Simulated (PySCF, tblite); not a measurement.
**ClH₁₀N₂O₄PSi₃, a small molecule taken as a stand-in for a surface group (Si site with back bonds N([SiH3])[SiH3], N, OP(=O)(O)O): infrared bands, NMR shifts, core binding energies and electronic excitations**

What infrared bands, NMR shifts, core binding energies and electronic excitations should one expect for `N[Si](Cl)(OP(=O)(O)O)N([SiH3])[SiH3]`?

Computed with tblite 0.8.0 and PySCF 2.14.0; each step states its level. No surroundings beyond the atoms listed, unless a continuum is named. Atoms count from 0, parts from 1.

## (1) The system as given

21 atoms, charge 0, multiplicity 1; geometry: distance geometry start.

## (2) Relaxing the cluster with GFN1-xTB

The job: settings as JSON, then the geometry in Å.

```
{"job": {"kind": "relax", "xc": "GFN1-xTB", "basis": "xTB"}, "charge": 0, "multiplicity": 1}
Si     0.050459    -0.420520     0.300908
N     -1.323890    -0.624876    -0.610099
Si    -2.489187    -1.636118     0.079054
Si    -2.078287     0.876594    -0.927164
N      0.793568    -1.956506     0.198107
O      1.065541     0.554810    -0.503020
P      2.343403     0.981956     0.323450
O      3.168449    -0.060316     0.984044
O      3.280732     1.671736    -0.794724
O      2.000276     2.296252     1.142985
Cl    -0.173306     0.134327     2.240952
H     -3.642990    -1.754180    -0.833733
H     -2.988213    -1.096300     1.380509
H     -1.957348    -3.023380     0.272580
H     -2.521972     1.548882     0.311231
H     -1.143508     1.766070    -1.630095
H     -3.242192     0.694270    -1.820824
H      0.947470    -2.176623    -0.784198
H      1.688750    -1.918937     0.633214
H      4.010130     1.094182    -1.041999
H      2.116181     3.089008     0.600956
```

Level: GFN1-xTB geometry optimisation, gas phase.

The run is started by

```sh
$ OMP_NUM_THREADS=1 python cluster_run.py task.json out
```

This one command runs all jobs of the session in turn.

The program printed:

```text
step      E/eV     max force
  0   -1182.25899    2.844
  1   -1182.67547    1.830
  2   -1182.88621    1.215
  3   -1182.99232    0.731
  4   -1183.11056    0.851
  5   -1183.21416    0.735
  6   -1183.31071    0.911
  7   -1183.41608    0.808
  8   -1183.51028    0.763
  9   -1183.58034    0.663
 10   -1183.62912    0.508
 11   -1183.66827    0.532
 12   -1183.69881    0.518
 13   -1183.72499    0.565
 14   -1183.74715    0.430
 15   -1183.77225    0.476
 16   -1183.80039    0.483
 17   -1183.82254    0.438
 18   -1183.84687    0.444
 19   -1183.87564    0.422
 20   -1183.90419    0.372
 21   -1183.92577    0.363
 22   -1183.94408    0.392
 23   -1183.95955    0.643
 24   -1183.97722    0.535
 25   -1183.99589    0.449
 26   -1184.01871    0.425
 27   -1184.03180    0.357
 28   -1184.05469    0.332
 29   -1184.07577    0.343
 30   -1184.09417    0.341
 31   -1184.10850    0.408
 32   -1184.12004    0.550
 33   -1184.13461    0.351
 34   -1184.14600    0.216
 35   -1184.15724    0.188
 36   -1184.16321    0.205
 37   -1184.17145    0.219
 38   -1184.17637    0.167
 39   -1184.18047    0.146
 40   -1184.18411    0.159
 41   -1184.18848    0.181
 42   -1184.19347    0.195
 43   -1184.20059    0.157
 44   -1184.20509    0.172
 45   -1184.21146    0.177
 46   -1184.21612    0.262
 47   -1184.22018    0.128
 48   -1184.22459    0.154
 49   -1184.23129    0.205
 50   -1184.23951    0.198
 51   -1184.24707    0.229
 52   -1184.25388    0.177
 53   -1184.26061    0.231
 54   -1184.26695    0.212
 55   -1184.27294    0.195
 56   -1184.27886    0.185
 57   -1184.28419    0.186
 58   -1184.28922    0.194
 59   -1184.29257    0.131
 60   -1184.29532    0.116
 61   -1184.29771    0.133
 62   -1184.30161    0.179
 63   -1184.30680    0.180
 64   -1184.31287    0.182
 65   -1184.31791    0.196
 66   -1184.32110    0.139
 67   -1184.32331    0.100
 68   -1184.32520    0.100
 69   -1184.32820    0.115
 70   -1184.33014    0.106
 71   -1184.33180    0.079
 72   -1184.33282    0.068
 73   -1184.33378    0.084
 74   -1184.33481    0.088
 75   -1184.33613    0.094
 76   -1184.33759    0.087
 77   -1184.33902    0.093
 78   -1184.34029    0.102
 79   -1184.34149    0.083
 80   -1184.34269    0.073
 81   -1184.34381    0.063
 82   -1184.34477    0.083
 83   -1184.34575    0.090
 84   -1184.34699    0.099
 85   -1184.34856    0.111
 86   -1184.35006    0.104
 87   -1184.35127    0.081
 88   -1184.35222    0.083
 89   -1184.35342    0.080
 90   -1184.35522    0.107
 91   -1184.35701    0.119
 92   -1184.35834    0.104
 93   -1184.35941    0.062
 94   -1184.36016    0.065
 95   -1184.36087    0.068
 96   -1184.36159    0.071
 97   -1184.36304    0.104
 98   -1184.36511    0.153
 99   -1184.36774    0.155
100   -1184.37060    0.176
101   -1184.37306    0.135
102   -1184.37520    0.209
103   -1184.37819    0.153
104   -1184.38522    0.197
105   -1184.39023    0.208
106   -1184.39537    0.177
107   -1184.37878    0.903
108   -1184.40087    0.253
109   -1184.40362    0.159
110   -1184.41019    0.260
111   -1184.41442    0.290
112   -1184.41759    0.157
113   -1184.42038    0.174
114   -1184.42249    0.153
115   -1184.42445    0.079
116   -1184.42596    0.118
117   -1184.42710    0.081
118   -1184.42867    0.098
119   -1184.43017    0.098
120   -1184.43117    0.084
121   -1184.43189    0.064
122   -1184.43261    0.067
123   -1184.43358    0.066
124   -1184.43431    0.057
125   -1184.43487    0.052
126   -1184.43530    0.048
127   -1184.43575    0.052
128   -1184.43626    0.065
129   -1184.43688    0.061
130   -1184.43757    0.069
131   -1184.43818    0.058
132   -1184.43859    0.039
133   -1184.43885    0.041
134   -1184.43910    0.046
135   -1184.43939    0.042
136   -1184.43971    0.037
137   -1184.43999    0.039
138   -1184.44024    0.037
139   -1184.44043    0.034
140   -1184.44061    0.032
141   -1184.44078    0.032
142   -1184.44096    0.036
143   -1184.44116    0.032
144   -1184.44136    0.033
145   -1184.44156    0.032
146   -1184.44180    0.028
147   -1184.44210    0.041
148   -1184.44241    0.041
149   -1184.44263    0.029
150   -1184.44277    0.029
151   -1184.44289    0.028
152   -1184.44303    0.029
153   -1184.44318    0.031
154   -1184.44333    0.031
155   -1184.44350    0.031
156   -1184.44372    0.047
157   -1184.44404    0.054
158   -1184.44443    0.045
159   -1184.44483    0.045
160   -1184.44520    0.044
161   -1184.44554    0.036
162   -1184.44585    0.034
163   -1184.44612    0.039
164   -1184.44634    0.034
165   -1184.44651    0.039
166   -1184.44669    0.037
167   -1184.44690    0.034
168   -1184.44711    0.028
169   -1184.44727    0.025
170   -1184.44741    0.025
171   -1184.44755    0.029
172   -1184.44769    0.032
173   -1184.44783    0.028
174   -1184.44796    0.034
175   -1184.44808    0.027
176   -1184.44819    0.025
177   -1184.44829    0.024
178   -1184.44838    0.019
179   -1184.44847    0.031
180   -1184.44859    0.036
181   -1184.44875    0.042
182   -1184.44898    0.048
183   -1184.44931    0.038
184   -1184.44953    0.033
185   -1184.44987    0.037
186   -1184.45023    0.041
187   -1184.45061    0.049
188   -1184.45091    0.043
189   -1184.45111    0.030
190   -1184.45121    0.039
191   -1184.45137    0.027
192   -1184.45152    0.023
193   -1184.45162    0.020
194   -1184.45172    0.021
195   -1184.45182    0.020
196   -1184.45195    0.032
197   -1184.45208    0.027
198   -1184.45221    0.027
199   -1184.45232    0.033
200   -1184.45243    0.025
201   -1184.45243    0.025
202   -1184.45615    0.093
203   -1184.45773    0.160
204   -1184.46067    0.101
205   -1184.46390    0.283
206   -1184.46711    0.294
207   -1184.46807    0.272
208   -1184.47152    0.121
209   -1184.47193    0.333
210   -1184.47343    0.360
211   -1184.47321    0.216
212   -1184.47034    0.553
213   -1184.47124    0.416
214   -1184.47622    0.437
215   -1184.48104    0.142
216   -1184.48324    0.242
217   -1184.48493    0.460
218   -1184.49078    0.297
219   -1184.49635    0.132
220   -1184.50274    0.223
221   -1184.51027    0.274
222   -1184.51855    0.277
223   -1184.52362    0.398
224   -1184.52953    0.271
225   -1184.53175    0.298
226   -1184.53146    0.384
227   -1184.52453    0.433
228   -1184.52562    0.672
229   -1184.53780    0.247
230   -1184.53035    0.495
231   -1184.52743    0.311
232   -1184.54248    0.318
233   -1184.53407    0.575
234   -1184.54730    0.286
235   -1184.54502    0.382
236   -1184.55209    0.174
237   -1184.55102    0.319
238   -1184.55466    0.157
239   -1184.55236    0.353
240   -1184.55928    0.108
241   -1184.56116    0.142
242   -1184.56550    0.165
243   -1184.56910    0.157
244   -1184.57312    0.122
245   -1184.57489    0.140
246   -1184.57619    0.261
247   -1184.57902    0.229
248   -1184.57908    0.149
249   -1184.57798    0.310
250   -1184.57650    0.435
251   -1184.57637    0.268
252   -1184.57838    0.248
253   -1184.57998    0.205
254   -1184.58274    0.164
255   -1184.58330    0.124
256   -1184.58436    0.137
257   -1184.58492    0.079
258   -1184.58495    0.122
259   -1184.58544    0.062
260   -1184.58565    0.110
261   -1184.58617    0.060
262   -1184.58644    0.057
263   -1184.58681    0.041
264   -1184.58707    0.055
265   -1184.58727    0.037
266   -1184.58738    0.076
267   -1184.58772    0.044
268   -1184.58805    0.039
269   -1184.58859    0.082
270   -1184.58890    0.082
271   -1184.58608    0.263
272   -1184.58951    0.092
273   -1184.58940    0.179
274   -1184.59034    0.095
275   -1184.59081    0.107
276   -1184.59185    0.087
277   -1184.59307    0.148
278   -1184.59466    0.158
279   -1184.59710    0.119
280   -1184.59801    0.176
281   -1184.59857    0.284
282   -1184.59857    0.284
283   -1184.60260    0.292
284   -1184.60408    0.158
285   -1184.60470    0.095
286   -1184.60622    0.078
287   -1184.60105    0.392
288   -1184.60669    0.025
289   -1184.60677    0.114
290   -1184.60710    0.049
291   -1184.60724    0.032
292   -1184.60731    0.046
293   -1184.60736    0.012
294   -1184.60737    0.007
```

Along the way:

```
step  energy from step 0 (eV)  largest force (eV/Å)
   0                   0.0000                2.8442
  12                  -1.4398                0.5172
  24                  -1.7182                0.5349
  36                  -1.9042                0.2052
  48                  -1.9656                0.1541
  60                  -2.0363                0.1162
  72                  -2.0738                0.0680
  84                  -2.0880                0.0983
  96                  -2.1026                0.0707
 108                  -2.1419                0.2526
 120                  -2.1722                0.0834
 132                  -2.1796                0.0394
 144                  -2.1824                0.0324
 156                  -2.1847                0.0462
 168                  -2.1881                0.0274
 180                  -2.1896                0.0358
 192                  -2.1925                0.0228
 204                  -2.2017                0.1015
 216                  -2.2242                0.2418
 228                  -2.2666                0.6726
 240                  -2.3003                0.1078
 252                  -2.3194                0.2476
 264                  -2.3281                0.0551
 276                  -2.3329                0.0872
 288                  -2.3477                0.0249
 294                  -2.3484                0.0079
```

Distances of close pairs at the start and the end, largest changes first:

```
   bond  before (Å)  after (Å)  change (Å)
 Si0–N1       1.661      1.782      +0.121
 N1–Si3       1.710      1.787      +0.077
 Si0–O5       1.621      1.695      +0.074
 N1–Si2       1.690      1.764      +0.074
Si2–H13       1.498      1.455      -0.043
Si2–H12       1.495      1.454      -0.041
  P6–O7       1.484      1.452      -0.032
Si3–H14       1.477      1.447      -0.030
```

## (3) Harmonic vibrations: GFN1-xTB

The job: settings as JSON, then the geometry in Å.

```
{"job": {"kind": "ir", "xc": "GFN1-xTB", "basis": "xTB"}, "charge": 0, "multiplicity": 1}
Si    -0.249874    -0.651534     1.260439
N     -1.004808    -0.252504    -0.303977
Si    -1.675446    -1.620676    -1.192252
Si    -1.083367     1.364791    -1.059881
N     -0.006604    -2.342285     1.414113
O      1.258306     0.119861     1.198645
P      2.286352     1.065146     0.472406
O      3.606418     0.539772     0.171525
O      1.423169     1.488149    -0.855356
O      2.366224     2.387766     1.341585
Cl    -1.226863     0.025535     2.872080
H     -2.335188    -1.120174    -2.389286
H     -2.655492    -2.343843    -0.398015
H     -0.637367    -2.549832    -1.611469
H     -0.753184     2.425009    -0.131865
H     -0.474777     1.426907    -2.375066
H     -2.513179     1.560343    -1.327762
H      0.529837    -2.899889     0.769966
H     -0.311081    -2.917406     2.180324
H      1.852809     1.433557    -1.711566
H      1.604115     2.861308     1.675413
```

With the program's defaults for keys left out, this is: GFN1-xTB harmonic vibrations, gas phase.

The program printed:

```text
mode    cm-1     km/mol
  1      29.9      7.11
  2      50.8     11.20
  3      54.6      4.37
  4      82.6      1.09
  5      93.5      4.26
  6     107.0     25.82
  7     121.9     15.39
  8     155.3     10.87
  9     167.3      2.44
 10     178.1      1.69
 11     205.1     99.19
 12     220.7     32.11
 13     239.8      2.11
 14     253.8     39.80
 15     280.9     31.97
 16     300.5     79.47
 17     345.5     72.39
 18     386.4    112.67
 19     398.9     37.86
 20     421.4     71.52
 21     433.5     73.23
 22     456.7     22.35
 23     475.4    205.67
 24     478.2     76.75
 25     569.6    259.95
 26     581.0     45.58
 27     589.2    225.80
 28     598.6     20.40
 29     602.7     31.54
 30     624.6    130.55
 31     688.9    387.25
 32     704.6    130.50
 33     727.2    306.37
 34     793.6    321.85
 35     817.7   1216.53
 36     824.0    412.32
 37     844.9    636.78
 38     858.3    285.02
 39     870.1    362.28
 40     872.2    269.28
 41     878.1     99.94
 42     888.1    242.81
 43     965.8    178.93
 44     971.4    773.72
 45    1031.7    131.00
 46    1324.9    470.38
 47    1519.5    121.07
 48    2119.9    280.86
 49    2179.0    358.51
 50    2183.2    263.06
 51    2192.8     58.25
 52    2194.0    249.78
 53    2222.3    283.13
 54    3496.1      8.45
 55    3553.4      0.56
 56    3662.4    134.23
 57    3690.2     81.63
```

The strongest bands and the atoms that carry them:

```
cm⁻¹  km/mol                                  atoms
 689   387.2  H18 23 %, H17 21 %, Si0 19 %, N4 12 %
 818  1216.5                      N1 51 %, H19 10 %
 824   412.3             N1 39 %, N4 12 %, Si2 11 %
 845   636.8  N4 24 %, Si0 21 %, H16 11 %, H14 10 %
 971   773.7                       O5 77 %, P6 10 %
1325   470.4                       O7 61 %, P6 38 %
```

## (4) NMR shieldings: PBE0/pcSseg-1

Same as in step 3 but for these lines:

```diff
@@ -1,2 +1,2 @@
-{"job": {"kind": "ir", "xc": "GFN1-xTB", "basis": "xTB"}, "charge": 0, "multiplicity": 1}
+{"job": {"kind": "nmr", "xc": "PBE0", "basis": "pcSseg-1"}, "charge": 0, "multiplicity": 1}
 Si    -0.249874    -0.651534     1.260439
```

Level: GIAO PBE0/pcSseg-1 NMR shielding, non-relativistic, gas phase.

The program printed:

```text
coarse grid: 20792 points
cycle   1  E = -2085.1165851212  dE =  1.865e+00  |g| = 1.363e+00  |ddm| = 4.524e+00
cycle   2  E = -2084.7150363370  dE =  4.015e-01  |g| = 1.996e+00  |ddm| = 2.298e+00
cycle   3  E = -2085.4277060831  dE = -7.127e-01  |g| = 3.272e-01  |ddm| = 1.582e+00
cycle   4  E = -2085.4464697329  dE = -1.876e-02  |g| = 7.169e-02  |ddm| = 2.486e-01
cycle   5  E = -2085.4472558277  dE = -7.861e-04  |g| = 1.785e-02  |ddm| = 5.095e-02
cycle   6  E = -2085.4473136243  dE = -5.780e-05  |g| = 6.732e-03  |ddm| = 2.171e-02
cycle   7  E = -2085.4473218056  dE = -8.181e-06  |g| = 2.141e-03  |ddm| = 6.358e-03
final grid: 179992 points
cycle   8  E = -2085.5417579485  dE = -3.325e-05  |g| = 1.127e-02  |ddm| = 2.262e-02
cycle   9  E = -2085.5417319598  dE =  2.599e-05  |g| = 1.632e-02  |ddm| = 1.701e-02
cycle  10  E = -2085.5417791806  dE = -4.722e-05  |g| = 1.477e-03  |ddm| = 1.064e-02
cycle  11  E = -2085.5417795077  dE = -3.270e-07  |g| = 5.164e-04  |ddm| = 1.249e-03
cycle  12  E = -2085.5417795526  dE = -4.491e-08  |g| = 1.169e-04  |ddm| = 3.726e-04
cycle  13  E = -2085.5417795548  dE = -2.208e-09  |g| = 4.879e-05  |ddm| = 1.083e-04
cycle  14  E = -2085.5417795552  dE = -3.756e-10  |g| = 1.352e-05  |ddm| = 3.606e-05
converged SCF energy = -2085.5417795552

GIAO shielding tensors (ppm)
atom      isotropic    diamagn.    paramagn.     s11        s22        s33       span
  0 Si     396.107     881.531    -485.424    357.455    405.398    425.467     68.012
  1 N      243.528     336.770     -93.242    208.988    237.739    283.858     74.870
  2 Si     402.000     880.869    -478.869    366.100    370.695    469.204    103.104
  3 Si     409.050     880.509    -471.459    364.000    386.246    476.903    112.904
  4 N      225.603     319.419     -93.816    203.051    216.616    257.141     54.091
  5 O      183.576     406.799    -223.222    148.739    162.230    239.759     91.020
  6 P      353.592     966.051    -612.459    248.221    283.815    528.740    280.519
  7 O      181.773     393.562    -211.790    152.680    159.816    232.822     80.142
  8 O      198.470     403.466    -204.996    146.710    167.609    281.090    134.379
  9 O      234.991     384.191    -149.200    194.009    211.482    299.481    105.472
 10 Cl     893.423    1149.915    -256.492    813.788    828.320   1038.162    224.375
 11 H       27.143      29.829      -2.685     23.290     25.544     32.595      9.304
 12 H       27.050      29.501      -2.451     22.962     25.242     32.945      9.983
 13 H       27.277      31.680      -4.403     23.235     25.452     33.143      9.908
 14 H       27.152      32.887      -5.735     23.919     26.900     30.638      6.719
 15 H       27.400      32.429      -5.030     22.954     26.881     32.364      9.410
 16 H       27.134      30.367      -3.232     23.071     25.277     33.054      9.983
 17 H       30.088      33.257      -3.169     23.263     25.957     41.044     17.781
 18 H       29.956      29.397       0.559     22.928     25.554     41.385     18.457
 19 H       28.010      34.239      -6.228     21.374     23.613     39.044     17.670
 20 H       27.776      32.624      -4.848     20.017     23.829     39.481     19.465
```

Wall time 99 s (1 thread of Intel Xeon Platinum 8488C, shared host); peak memory 1.4 GiB.

No reference compound was run at this level, so shieldings alone are listed.

```
atoms                          environment  σ (ppm)
  H12    hydrogen on a silicon bonded to N    27.05
  H16    hydrogen on a silicon bonded to N    27.13
  H11    hydrogen on a silicon bonded to N    27.14
  H14    hydrogen on a silicon bonded to N    27.15
  H13    hydrogen on a silicon bonded to N    27.28
  H15    hydrogen on a silicon bonded to N    27.40
  H20    hydrogen on an oxygen bonded to P    27.78
  H19    hydrogen on an oxygen bonded to P    28.01
  H18  hydrogen on a nitrogen bonded to Si    29.96
  H17  hydrogen on a nitrogen bonded to Si    30.09
  Si0         silicon bonded to Cl, 2 N, O    396.1
  Si2             silicon bonded to N, 3 H    402.0
  Si3             silicon bonded to N, 3 H    409.0
   N4           nitrogen bonded to Si, 2 H    225.6
   N1              nitrogen bonded to 3 Si    243.5
   O7                   oxygen bonded to P    181.8
   O5               oxygen bonded to P, Si    183.6
   O8                oxygen bonded to P, H    198.5
   O9                oxygen bonded to P, H    235.0
   P6             phosphorus bonded to 4 O    353.6
 Cl10                chlorine bonded to Si      893
```

The run also stored atomic charges by several schemes (e):

```
atoms  Mulliken    IAO  Hirshfeld  ESP fit
  Si0      1.31   1.38       0.49     0.75
   N1     -1.12  -1.03      -0.35    -0.49
  Si2      0.62   0.74       0.33     0.48
  Si3      0.72   0.76       0.31     0.42
   N4     -0.64  -0.84      -0.30    -0.97
   O5     -0.71  -0.86      -0.26    -0.48
   P6      1.38   2.02       0.56     1.29
   O7     -0.57  -0.89      -0.39    -0.63
   O8     -0.58  -0.75      -0.20    -0.66
   O9     -0.48  -0.75      -0.23    -0.67
 Cl10     -0.28  -0.28      -0.09    -0.14
```

Mayer bond orders: Si0–N1 0.93, N1–Si2 0.88, N1–Si3 0.80, Si0–N4 1.06, Si0–O5 0.79, O5–P6 1.00, P6–O7 1.96, P6–O8 0.91, P6–O9 1.08, Si0–Cl10 1.06.

The fields below are evaluated on a grid from the run's orbitals.

Frontier orbitals at PBE0/pcSseg-1, with the share of their density that lies nearest to each atom:

```
orbital  energy (eV)                                                         lies on
   HOMO        -7.74                      N1 53 %; H16 13 %; H13, H15 about 7 % each
   LUMO        -0.21  N1 8 %; 4 H atoms about 7 % each; H12, H13, H16 about 6 % each
```

ELF in a plane through or near 6 of the atoms.

Ten even steps from '0' (0.00) to '9' (1.00):
```
0000000000000000000000000000
0000000000000000000000000000
0000000000000000000000000000
0000000000000001268820000000
0000000000000035699970000000
0000000001441047789850000000
0000243002786248758630000000
0003787513857521788610000000
0015875844788431131003761000
0015887742343267731299997000
0001453100000272284289998000
0000000023101487683048973000
0000000010130215422453100000
0000000000131731102896200000
0000000000135335400698200000
0000000000024434300022000000
0000000000000001100000000000
0000000000000000000000000000
0000000000000000000000000000
0000000000000000000000000000
```
The map spans 12.3 Å across and 11.2 Å up, centred on the molecule. Atoms in the plane (x, y in Å): N1 (0.9, -0.5), Si3 (-0.1, -2.0), O5 (-1.1, 1.4), O9 (-3.5, 0.7), H12 (3.5, -0.2), H18 (2.0, 3.0).

On the surface of density 0.002 e/bohr³ the electrostatic potential runs from -2.04 V near O7 to 2.70 V near H20.

[end of part 1 of 2]
